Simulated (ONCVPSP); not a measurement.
**Pseudopotential generation for tungsten: ONCV, PBE**

Task: generate the file, and judge it by its errors in other configurations, its logarithmic derivatives, its ghosts and its cutoff.

The numbers are computed with ONCVPSP 4.0.1.1 (patched build) (PBE, scalar-relativistic, spin-unpolarised reference atom).

## Step 1: The atom and the settings

The settings as typed:

```json
{
  "element": "tungsten (W, Z = 74)",
  "type": "optimised norm-conserving Vanderbilt (ONCV)",
  "frozen core": "[Kr] 4d10 4f14 5s2",
  "valence charge": "12",
  "reference configuration": "5p6 5d4 6s2",
  "partial waves": "6s: rc 2.80 bohr, ncon 3, nbas 6, qcut 2.1 1/bohr, 1 projector; 5p: rc 2.05 bohr, ncon 4, nbas 7, qcut 5.5 1/bohr, 2 projectors, debl 2.7 Ha; 5d: rc 2.25 bohr, ncon 3, nbas 8, qcut 6.4 1/bohr, 2 projectors, debl 0.7 Ha",
  "local potential": "polynomial inside 1.40 bohr (lpopt 5, dvloc0 6 Ha)",
  "core correction": "polynomial model core, fcfact 0.55"
}
```

The outer shells as boxes (Hund's rule for the drawing; the calculation is spin-unpolarised):

```
[Kr] core
4d [↑↓][↑↓][↑↓][↑↓][↑↓]
4f [↑↓][↑↓][↑↓][↑↓][↑↓][↑↓][↑↓]
5s [↑↓]
5p [↑↓][↑↓][↑↓]
5d [↑ ][↑ ][↑ ][↑ ][  ]
6s [↑↓]
```

## Step 2: Generating the potential

W.dat reads:

```
# ATOM AND REFERENCE CONFIGURATION
# atsym  z   nc   nv     iexc    psfile
  W 74.00   11    3        4      upf
#
#   n    l    f
    1    0    2.00
    2    0    2.00
    2    1    6.00
    3    0    2.00
    3    1    6.00
    3    2   10.00
    4    0    2.00
    4    1    6.00
    4    2   10.00
    4    3   14.00
    5    0    2.00
    5    1    6.00
    5    2    4.00
    6    0    2.00
#
# PSEUDOPOTENTIAL AND OPTIMIZATION
# lmax
    2
#
#   l,   rc,      ep,       ncon, nbas, qcut
    0    2.80    0.00    3    6    2.10
    1    2.05    0.00    4    7    5.50
    2    2.25    0.00    3    8    6.40
#
# LOCAL POTENTIAL
# lloc, lpopt,  rc(5),   dvloc0
    4    5    1.40    6.00
#
# VANDERBILT-KLEINMAN-BYLANDER PROJECTORs
# l, nproj, debl
    0    1    3.60
    1    2    2.70
    2    2    0.70
#
# MODEL CORE CHARGE
# icmod, fcfact, rcfact
    1    0.55    0.00
#
# LOG DERIVATIVE ANALYSIS
# epsh1, epsh2, depsh
   -3.00    5.00    0.02
#
# OUTPUT GRID
# rlmax, drl
    6.00    0.01
#
# TEST CONFIGURATIONS
# ncnf
    4
# nvcnf
#   n    l    f
    3
    5    1    6.00
    5    2    4.00
    6    0    1.00
#
    3
    5    1    6.00
    5    2    4.00
    6    0    0.00
#
    3
    5    1    6.00
    5    2    3.00
    6    0    0.00
#
    3
    5    1    6.00
    5    2    4.00
    6    0    1.50
#
```

Command:

```bash
$ oncvpsp.x < W.dat > W.out
```

What the program wrote to W.out (without the consistency checks and plot data):

```text
ONCVPSP  (Optimized Norm-Conservinng Vanderbilt PSeudopotential)
scalar-relativistic version 4.0.1.1, modified

#   n    l    f        energy (Ha)
    1    0    2.00    -2.5540165E+03
    2    0    2.00    -4.4081250E+02
    2    1    6.00    -3.8546869E+02
    3    0    2.00    -1.0152223E+02
    3    1    6.00    -8.5135760E+01
    3    2   10.00    -6.6302367E+01
    4    0    2.00    -2.0944040E+01
    4    1    6.00    -1.5570103E+01
    4    2   10.00    -8.7621447E+00
    4    3   14.00    -1.2203271E+00
    5    0    2.00    -2.9058909E+00
    5    1    6.00    -1.5876493E+00
    5    2    4.00    -1.6464925E-01
    6    0    2.00    -2.0995059E-01

Reference configufation results
  iterations    36
  all-electron total energy (Ha)   -1.61425134D+04

Begin loop to  construct optimized pseudo wave functions
and semi-local pseudopoentials for all angular momenta

Calculating optimized projector #   1

 for l=   0

    Fraction of norm inside rc  0.421340
    Optimizing pswf for qcut=   2.10 a_B^-1,  ecut=   2.20 Ha
    Residual kinetic energy error=  3.27D-03 Ha

    Energy error per electron        Cutoff
         Ha          eV             Ha
         0.01000     0.27211        1.54
         0.00100     0.02721        5.10
         0.00010     0.00272       11.79
         0.00001     0.00027       24.76

   Wellstate for l =  1  n =  7
     eigenvalue =   1.1124
     asymptotic potential =   1.6124
     half-point radius =  4.3874

Calculating optimized projector #   1

 for l=   1

    Fraction of norm inside rc  0.950534
    Optimizing pswf for qcut=   5.51 a_B^-1,  ecut=  15.17 Ha
    Residual kinetic energy error=  1.15D-05 Ha

    Energy error per electron        Cutoff
         Ha          eV             Ha
         0.01000     0.27211        9.01
         0.00100     0.02721       11.48
         0.00010     0.00272       13.49
         0.00001     0.00027       15.64

Calculating optimized projector #   2

 for l=   1

    Fraction of norm inside rc  0.130699
    Optimizing pswf for qcut=   5.51 a_B^-1,  ecut=  15.17 Ha
    Residual kinetic energy error=  2.83D-05 Ha

    Energy error per electron        Cutoff
         Ha          eV             Ha
         0.01000     0.27211        8.06
         0.00100     0.02721       10.54
         0.00010     0.00272       12.61
         0.00001     0.00027       37.35

   Wellstate for l =  2  n =  6
     eigenvalue =   0.5354
     asymptotic potential =   1.0354
     half-point radius =  4.7091

Calculating optimized projector #   1

 for l=   2

    Fraction of norm inside rc  0.660129
    Optimizing pswf for qcut=   6.39 a_B^-1,  ecut=  20.43 Ha
    Residual kinetic energy error=  3.15D-07 Ha

    Energy error per electron        Cutoff
         Ha          eV             Ha
         0.01000     0.27211       10.18
         0.00100     0.02721       13.25
         0.00010     0.00272       15.77
         0.00001     0.00027       17.85

Calculating optimized projector #   2

 for l=   2

    Fraction of norm inside rc  0.173181
    Optimizing pswf for qcut=   6.39 a_B^-1,  ecut=  20.43 Ha
    Residual kinetic energy error=  3.71D-07 Ha

    Energy error per electron        Cutoff
         Ha          eV             Ha
         0.01000     0.27211        9.83
         0.00100     0.02721       13.13
         0.00010     0.00272       15.81
         0.00001     0.00027       18.05

Construct Vanderbilt / Kleinmman-Bylander projectors

B matrix Hermiticity error, ll=   1
   1   2   -3.3304E-04

  Orthonormal projector coefficients  1.1491E+00 -7.9859E-01

B matrix Hermiticity error, ll=   2
   1   2    6.3474E-05

  Orthonormal projector coefficients -9.4642E-01 -4.2093E-01

Model core correction analysis
  based on d2Exc/dn_idn_j

d2excae - all-electron derivatives

   -2.512110D-02   -1.424641D-02   -2.411558D-03
   -1.432455D-02   -1.628271D-02   -7.702730D-03
   -2.620940D-03   -8.533489D-03   -8.835097D-03

d2excps - pseudofunction derivatives with no core correction

   -3.843136D-02   -1.778595D-02   -3.524897D-03
   -1.786594D-02   -1.834705D-02   -8.530826D-03
   -3.738407D-03   -9.377758D-03   -8.608152D-03

rms 2nd derivative error    4.835432E-03

Polynomial model core charge

d2excps - pseudofunction derivatives with core correction

   -2.351557D-02   -1.390664D-02   -3.061849D-03
   -1.398472D-02   -1.652581D-02   -8.175926D-03
   -3.271225D-03   -9.006594D-03   -8.402972D-03

rms 2nd derivative error    6.950595E-04

Pseudoatom total energy  -46.508876

Diagnostic tests using Vanderbilt-Kleinman-Bylander pseudopotentials
  1 or more projectors used as specified by nproj input data

   l    rcore       rmatch      e in        delta e   norm test  slope test

   0   2.8130055   2.8984144  -0.2099506   0.0000271   1.0000279   1.0006487

   1   2.0609886   2.1235647  -1.5876493   0.0000012   1.0001658   1.0001641
   1   2.0609886   2.1235647   1.1123507   0.0000214   1.0001485   1.0001485

   2   2.2544743   2.3229251  -0.1646492  -0.0000099   1.0000679   1.0000335
   2   2.2544743   2.3229251   0.5353508  -0.0000138   1.0001703   1.0001703

 Testing for bound ghosts
   n   l    E NL Schr. Eq   E Basis Diag.   E Cutoff

       0                       -0.974625      9.59  WARNING - GHOST(-)
   1   0       -0.209923       -0.208833      9.59

   2   1       -1.587648       -1.587605     52.86

   3   2       -0.164659       -0.163304     67.77

 Testing for highly-localized positive-energy ghosts
       l    <radius>/rc     E Basis Diag.   E Cutoff

Test configuration 0

   n   l     f        eae           eps        diff
   1   0  2.0000-2554.01648257
   2   0  2.0000 -440.81249975
   2   1  6.0000 -385.46869021
   3   0  2.0000 -101.52222840
   3   1  6.0000  -85.13576036
   3   2 10.0000  -66.30236720
   4   0  2.0000  -20.94403960
   4   1  6.0000  -15.57010256
   4   2 10.0000   -8.76214472
   4   3 14.0000   -1.22032709
   5   0  2.0000   -2.90589091
   5   1  6.0000   -1.58764932   -1.58764811    1.21D-06
   5   2  4.0000   -0.16464925   -0.16465911   -9.86D-06
   6   0  2.0000   -0.20995059   -0.20992348    2.71D-05

    Total energies and differences
      AE_ref= -1.61425134D+04  AE_tst= -1.61425134D+04  dif=  0.00D+00
      PS_ref= -4.65088763D+01  PS_tst= -4.65088763D+01  dif=  3.55D-14
      PSP excitation error= -3.55D-14

Test configuration 1

   n   l     f        eae           eps        diff
   1   0  2.0000-2554.29339267
   2   0  2.0000 -441.08744223
   2   1  6.0000 -385.74369191
   3   0  2.0000 -101.79738334
   3   1  6.0000  -85.41091876
   3   2 10.0000  -66.57739252
   4   0  2.0000  -21.21929772
   4   1  6.0000  -15.84531711
   4   2 10.0000   -9.03722917
   4   3 14.0000   -1.49534176
   5   0  2.0000   -3.18114191
   5   1  6.0000   -1.86379527   -1.86267483    1.12D-03
   5   2  4.0000   -0.43098130   -0.43113140   -1.50D-04
   6   0  1.0000   -0.44766545   -0.44808194   -4.16D-04

    Total energies and differences
      AE_ref= -1.61425134D+04  AE_tst= -1.61421869D+04  dif=  3.26D-01
      PS_ref= -4.65088763D+01  PS_tst= -4.61821490D+01  dif=  3.27D-01
      PSP excitation error= -2.65D-04

Test configuration 2

   n   l     f        eae           eps        diff
   1   0  2.0000-2554.61257383
   2   0  2.0000 -441.40399517
   2   1  6.0000 -386.06033646
   3   0  2.0000 -102.11383988
   3   1  6.0000  -85.72738216
   3   2 10.0000  -66.89373317
   4   0  2.0000  -21.53583630
   4   1  6.0000  -16.16181158
   4   2 10.0000   -9.35356450
   4   3 14.0000   -1.81143461
   5   0  2.0000   -3.49679521
   5   1  6.0000   -2.17922323   -2.17711776    2.11D-03
   5   2  4.0000   -0.73062511   -0.73151117   -8.86D-04

    Total energies and differences
      AE_ref= -1.61425134D+04  AE_tst= -1.61416107D+04  dif=  9.03D-01
      PS_ref= -4.65088763D+01  PS_tst= -4.56047357D+01  dif=  9.04D-01
      PSP excitation error= -1.45D-03

Test configuration 3

psatom: WARNING lschvkbb convergence error n,l,iter=   1   0  49
ea(ii),et,emin,emax -9.520389E-01 -9.733059E-01 -9.733059E-01 -9.733059E-01
run_config: WARNING for fully non-local PS atom, stg. 1
 WARNING no output for configuration 4

Test configuration 4

   n   l     f        eae           eps        diff
   1   0  2.0000-2554.14912929
   2   0  2.0000 -440.94424339
   2   1  6.0000 -385.60045965
   3   0  2.0000 -101.65411103
   3   1  6.0000  -85.26764435
   3   2 10.0000  -66.43418411
   4   0  2.0000  -21.07597664
   4   1  6.0000  -15.70201826
   4   2 10.0000   -8.89399939
   4   3 14.0000   -1.35216610
   5   0  2.0000   -3.03791994
   5   1  6.0000   -1.72023476   -1.71967838    5.56D-04
   5   2  4.0000   -0.29311719   -0.29315105   -3.39D-05
   6   0  1.5000   -0.32547335   -0.32559540   -1.22D-04

    Total energies and differences
      AE_ref= -1.61425134D+04  AE_tst= -1.61423799D+04  dif=  1.33D-01
      PS_ref= -4.65088763D+01  PS_tst= -4.63753083D+01  dif=  1.34D-01
      PSP excitation error= -7.02D-05
```

It took 4.3 s on 1 thread of Neoverse-V2, shared host.

All-electron and pseudo partial waves u(r) = r·R(r), from the program's wave files:

| r (bohr) | 5d AE | 5d PS |
| --- | --- | --- |
| 0.140 | 0.1929 | 0.0035 |
| 0.280 | -0.2009 | 0.0264 |
| 0.420 | -0.3167 | 0.0818 |
| 0.560 | -0.1342 | 0.1724 |
| 0.700 | 0.1261 | 0.2899 |
| 0.840 | 0.3571 | 0.4184 |
| 0.980 | 0.5290 | 0.5398 |
| 1.120 | 0.6424 | 0.6387 |
| 1.260 | 0.7076 | 0.7061 |
| 1.400 | 0.7368 | 0.7408 |
| 1.540 | 0.7405 | 0.7472 |
| 1.680 | 0.7271 | 0.7330 |
| 1.820 | 0.7025 | 0.7061 |
| 1.960 | 0.6713 | 0.6727 |
| 2.100 | 0.6364 | 0.6366 |
| 2.240 | 0.5999 | 0.5998 |
| 2.380 | 0.5630 | 0.5630 |
| 2.520 | 0.5267 | 0.5267 |
| 2.660 | 0.4915 | 0.4914 |
| 2.800 | 0.4576 | 0.4576 |
| 2.940 | 0.4253 | 0.4253 |
| 3.080 | 0.3948 | 0.3947 |
| 3.220 | 0.3659 | 0.3659 |
| 3.360 | 0.3388 | 0.3387 |
| 3.500 | 0.3133 | 0.3133 |
| 3.640 | 0.2896 | 0.2895 |

Densities times 4π (e/bohr³); a dash where the program caps the true core:

| r (bohr) | pseudo valence | true core | model core |
| --- | --- | --- | --- |
| 0.140 | 0.6155 | – | 48.81 |
| 0.420 | 4.191 | – | 43.4 |
| 0.700 | 7.221 | – | 26.99 |
| 0.980 | 7.011 | 10.83 | 10.02 |
| 1.260 | 4.704 | 2.513 | 2.513 |
| 1.540 | 2.517 | 0.6277 | 0.6277 |
| 1.820 | 1.261 | 0.1583 | 0.1583 |
| 2.100 | 0.6819 | 0.04051 | 0.04051 |
| 2.380 | 0.4153 | 0.01064 | 0.01064 |
| 2.660 | 0.2709 | 0.002897 | 0.002897 |
| 2.940 | 0.1801 | 0.0008197 | 0.0008197 |
| 3.220 | 0.1208 | 0.0002415 | 0.0002415 |
| 3.500 | 0.08114 | 7.393e-05 | 7.393e-05 |

## Step 3: The configuration tests of the same run

1 test gave no usable energy difference (5p6 5d3 6s0).

The tests as a table, with energies relative to 5p6 5d4 6s2.

```tsv
valence configuration	charge	ΔE all-electron (eV)	error AE − PS (meV)
5p6 5d4 6s1	+1	8.883	-7.2
5p6 5d4 6s0	+2	24.563	-39
5p6 5d4 6s1.5	+0.5	3.633	-1.9
```

## Step 4: Scattering by logarithmic derivatives

Taken from the files of the generation run. The phase is arctan(r·R′/R) of the radial function R, unwrapped, with energies in Ha. A pole is an energy at which the radial function vanishes at the test radius. The pseudo phase is shifted by a multiple of π to meet the all-electron one at the reference energy. Levels narrower than the energy grid can be missing from the poles. The last column is the largest difference on the grid between −0.5 and +0.5 Ha.

```tsv
channel	radius (bohr)	reference (Ha)	poles AE	poles PS	window around the reference with phases within 0.05 rad (Ha)	largest difference near zero (rad)
s	2.85	-0.21	-2.90, 0.71, 4.62	-0.96, 0.66, 2.94	-0.8 to 1.1	0.003
p	2.09	-1.59	-1.34, 4.37	-1.34, 4.29	the whole range	0.001
d	2.28	-0.16	0.40, 4.97	0.40, 4.95	the whole range	0.000
```

Phases (rad) along the scan:

| E (Ha) | s AE | s PS | p AE | p PS |
| --- | --- | --- | --- | --- |
| -2.98 | 1.363 | 1.384 | 1.239 | 1.239 |
| -2.54 | -1.774 | 1.360 | 1.138 | 1.137 |
| -2.10 | -1.810 | 1.326 | 0.767 | 0.767 |
| -1.66 | -1.863 | 1.269 | -1.187 | -1.187 |
| -1.22 | -1.967 | 1.146 | -1.632 | -1.632 |
| -0.78 | -2.268 | -2.232 | -1.776 | -1.776 |
| -0.34 | -3.650 | -3.649 | -1.899 | -1.899 |
| 0.10 | -4.466 | -4.467 | -2.074 | -2.075 |
| 0.54 | -4.666 | -4.674 | -2.437 | -2.438 |
| 0.98 | -4.776 | -4.808 | -3.268 | -3.268 |
| 1.42 | -4.891 | -5.078 | -4.023 | -4.023 |
| 1.86 | -5.138 | -7.261 | -4.333 | -4.334 |
| 2.30 | -6.501 | -7.717 | -4.477 | -4.478 |
| 2.74 | -7.501 | -7.823 | -4.561 | -4.562 |
| 3.18 | -7.686 | -7.889 | -4.616 | -4.618 |
| 3.62 | -7.763 | -7.960 | -4.657 | -4.660 |
| 4.06 | -7.810 | -8.087 | -4.691 | -4.696 |
| 4.50 | -7.845 | -8.652 | -4.721 | -4.728 |
| 4.94 | -7.877 | -10.514 | -4.750 | -4.760 |

## Step 5: Plane-wave cutoff and ghosts

From the same output: the cutoffs (Ha) at which the residual kinetic energy of the hardest occupied pseudo-wave falls to 1 and 0.1 mHa per electron are 13 Ha and 16 Ha.

The program's own ghost test: GHOST(-) flagged for s at -26.5 eV; no localised positive-energy state flagged.

Cutoff (Ha) at which the first wave of each channel reaches a given error (Ha per electron):

| error | s | p | d |
| --- | --- | --- | --- |
| 1.0e-02 | 1.5 | 9.0 | 10.2 |
| 3.2e-03 | 2.4 | 10.4 | 11.8 |
| 1.0e-03 | 5.1 | 11.5 | 13.3 |
| 3.2e-04 | 9.8 | 12.6 | 14.6 |
| 1.0e-04 | 11.8 | 13.5 | 15.8 |
| 3.2e-05 | 16.9 | 14.4 | 16.8 |
| 1.0e-05 | 24.8 | 15.6 | 17.9 |

## Step 6: Results

| quantity | value |
| --- | --- |
| cutoffs for 1 and 0.1 mHa per electron, occupied waves | 13 Ha and 16 Ha |
| bound ghosts | s at -26.52 eV |
| GHOST(+) flags | none at low energy |
| largest test error (AE − PS) | -39 meV, for 5p6 5d4 6s0 (1 test unsolved) |
| largest phase difference near zero energy, channels read | 0.003 rad |
| rms error of d²Exc/dn², without and with the model core | 4.84 and 0.70 mHa |

What this shows: It has a bound ghost (s), a state that the atom doesn't have, and that rules the file out. The worst unpolarised test, 5p6 5d4 6s0, is off by 39 meV on 24.6 eV; by total energies transferability rates as fair where solved. Of the tests 1 gave no usable energy difference, which is a warning in itself. It counts as soft on the atom at that tolerance, with 13 Ha needed at the looser tolerance. At the looser tolerance the 5d wave is the slowest; 5p needs 11 Ha. Near zero energy the phases of the channels with partial waves agree within 0.003 rad. 
